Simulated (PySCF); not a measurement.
# One shape, several levels: doublet SiHBrClOF+

Wanted: a comparison of 6 runs (U-r2SCAN/6-31G*, U-wB97X/6-31G*, UB2PLYP/6-31G*, UBHLYP/6-31G*, UM06-2X/6-31G*, UTPSS/6-31G*) of doublet SiHBrClOF+. Input form: a Python script.

Program for the calculation: PySCF 2.14.0.

8 further runs of the same task are left out: 8 set aside as unsound or not needed.

## Step 1: The molecule

The species is SiHBrClOF+ (6 atoms), meant as a doublet with charge +1. As SMILES of the parent species, `O[Si](F)(Cl)Br`. The shape is that of a PBE0-D4/def2-TZVP optimisation. This is one conformer, not always the lowest. That shape belongs to the parent species and isn't relaxed for this state.

Bond lengths: O1–Si2 1.613 Å, Si2–F3 1.580 Å, Si2–Cl4 2.028 Å, Si2–Br5 2.176 Å, O1–H6 0.959 Å. Angles: O1–Si2–F3 111.1°, O1–Si2–Cl4 111.4°, O1–Si2–Br5 107.9°, F3–Si2–Cl4 106.5°, F3–Si2–Br5 108.3°, Cl4–Si2–Br5 111.7°, Si2–O1–H6 118.7°.

## Step 2: A single-point energy at U-r2SCAN/6-31G(d) (spherical functions) (run 1)

input.xyz reads:

```xyz
6

O     -0.495500     0.332200     1.178500
Si     0.211400     0.017400    -0.237100
F      1.621600    -0.663100    -0.028300
Cl    -0.893500    -1.272300    -1.345800
Br     0.511800     1.910000    -1.268400
H     -0.913700    -0.388000     1.655000
```

run.py reads:

```python
from pyscf import gto, dft

molecule = gto.M(
    atom='input.xyz',
    max_memory=1860,
    spin=1,
    verbose=3,
    basis='6-31g*',
    charge=1,
)

mf = dft.UKS(molecule)
mf.xc = 'r2scan'
mf.grids.level = 5
mf.conv_tol = 1e-10
mf.kernel()
if not mf.converged:
    mf = mf.newton().run(mf.mo_coeff, mf.mo_occ)

e_tot = mf.e_tot
print('E(%s) = %.9f' % ('R2SCAN', e_tot))
```

On the command line:

```console
$ OMP_NUM_THREADS=1 python run.py
```

What it wrote:

```text
WARN: HOMO -0.331746063662099 >= LUMO -0.331746063662098

converged SCF energy = -3498.81252327042  <S^2> = 0.75278993  2S+1 = 2.002788
E(R2SCAN) = -3498.812523270
```

It took 93 s on 1 thread of Intel Xeon Platinum 8488C (Sapphire Rapids), shared host; peak memory 0.56 GiB.

## Step 3: The energy at U-wB97X/6-31G(d) (spherical functions) (run 2)

start.xyz reads:

```xyz
6
BrClFHOSi
O     -0.495500     0.332200     1.178500
Si     0.211400     0.017400    -0.237100
F      1.621600    -0.663100    -0.028300
Cl    -0.893500    -1.272300    -1.345800
Br     0.511800     1.910000    -1.268400
H     -0.913700    -0.388000     1.655000
```

run.py reads:

```python
from pyscf import gto, dft

mol = gto.M(
    atom='start.xyz',
    charge=1,
    max_memory=1860,
    verbose=3,
    spin=1,
    basis='6-31g*',
)

mf = dft.UKS(mol, xc='wb97x')
mf.grids.level = 5
mf.conv_tol = 1e-10
mf.kernel()
if not mf.converged:
    mf = mf.newton().run(mf.mo_coeff, mf.mo_occ)

energy = mf.e_tot
print('E = %.10f Eh' % energy)
```

On the command line:

```console
$ OMP_NUM_THREADS=1 python run.py
```

What it wrote:

```text
WARN: HOMO -0.403169542514385 >= LUMO -0.403169542514392

converged SCF energy = -3498.92935147578  <S^2> = 0.75511747  2S+1 = 2.0051109
E = -3498.9293514758 Eh
```

Wall time 2.2 min (1 thread of Intel Xeon Platinum 8488C (Sapphire Rapids), shared host); peak memory 0.55 GiB.

Runs 3 to 5 aren't shown in full; the table further down has their settings and results.

## Step 4: A single-point energy at UTPSS/6-31G(d) (spherical functions) (run 6)

run.py reads:

```python
from pyscf import gto, dft

mol = gto.Mole()
mol.atom = '''
O       -0.495500       0.332200       1.178500
Si       0.211400       0.017400      -0.237100
F        1.621600      -0.663100      -0.028300
Cl      -0.893500      -1.272300      -1.345800
Br       0.511800       1.910000      -1.268400
H       -0.913700      -0.388000       1.655000
'''
mol.verbose = 4
mol.max_memory = 1860
mol.charge = 1
mol.spin = 1
mol.basis = '6-31g*'
mol.build()

mf = dft.UKS(mol)
mf.xc = 'tpss'
mf.grids.level = 5
mf.conv_tol = 1e-10
mf.kernel()
if not mf.converged:
    mf = mf.newton().run(mf.mo_coeff, mf.mo_occ)

energy = mf.e_tot
print(f'total energy: {energy:.8f} hartree')
```

On the command line:

```console
$ OMP_NUM_THREADS=1 python run.py
```

What it wrote:

```text
PySCF version 2.14.0

[... 141 lines left out ...]
converged SCF energy = -3498.92667923267  <S^2> = 0.75185371  2S+1 = 2.0018528
total energy: -3498.92667923 hartree
```

It took 95 s on 1 thread of Intel Xeon Platinum 8488C (Sapphire Rapids), shared host; peak memory 0.56 GiB.

## Step 5: The series

```
run                                  level  frozen core orbitals   energy (Eh)  HOMO energy (eV)  LUMO energy (eV)   ⟨S²⟩  wall time
  1  U-r2SCAN/6-31G* (spherical functions)                     –  -3498.812523            -14.27            -14.07  0.753       93 s
  2   U-wB97X/6-31G* (spherical functions)                     –  -3498.929351            -17.34            -11.81  0.755    2.2 min
  3   UB2PLYP/6-31G* (spherical functions)                    21  -3498.148402            -16.23            -12.43  0.757       62 s
  4    UBHLYP/6-31G* (spherical functions)                     –  -3498.873018            -16.35            -12.83  0.757       65 s
  5   UM06-2X/6-31G* (spherical functions)                     –  -3498.875797            -16.29            -12.43  0.756    1.9 min
  6     UTPSS/6-31G* (spherical functions)                     –  -3498.926679            -14.03            -13.88  0.752       95 s
```

## Step 6: Outcome

```
                                 quantity           value
                      run 6: total energy  -3498.92668 Eh
run 6: HOMO energy (highest over α and β)       -14.03 eV
 run 6: LUMO energy (lowest over α and β)       -13.88 eV
                              run 6: ⟨S²⟩           0.752
```

What this shows: Totals of different functionals can't be ranked against each other. All runs together took 9.4 min, the longest 2.2 min.
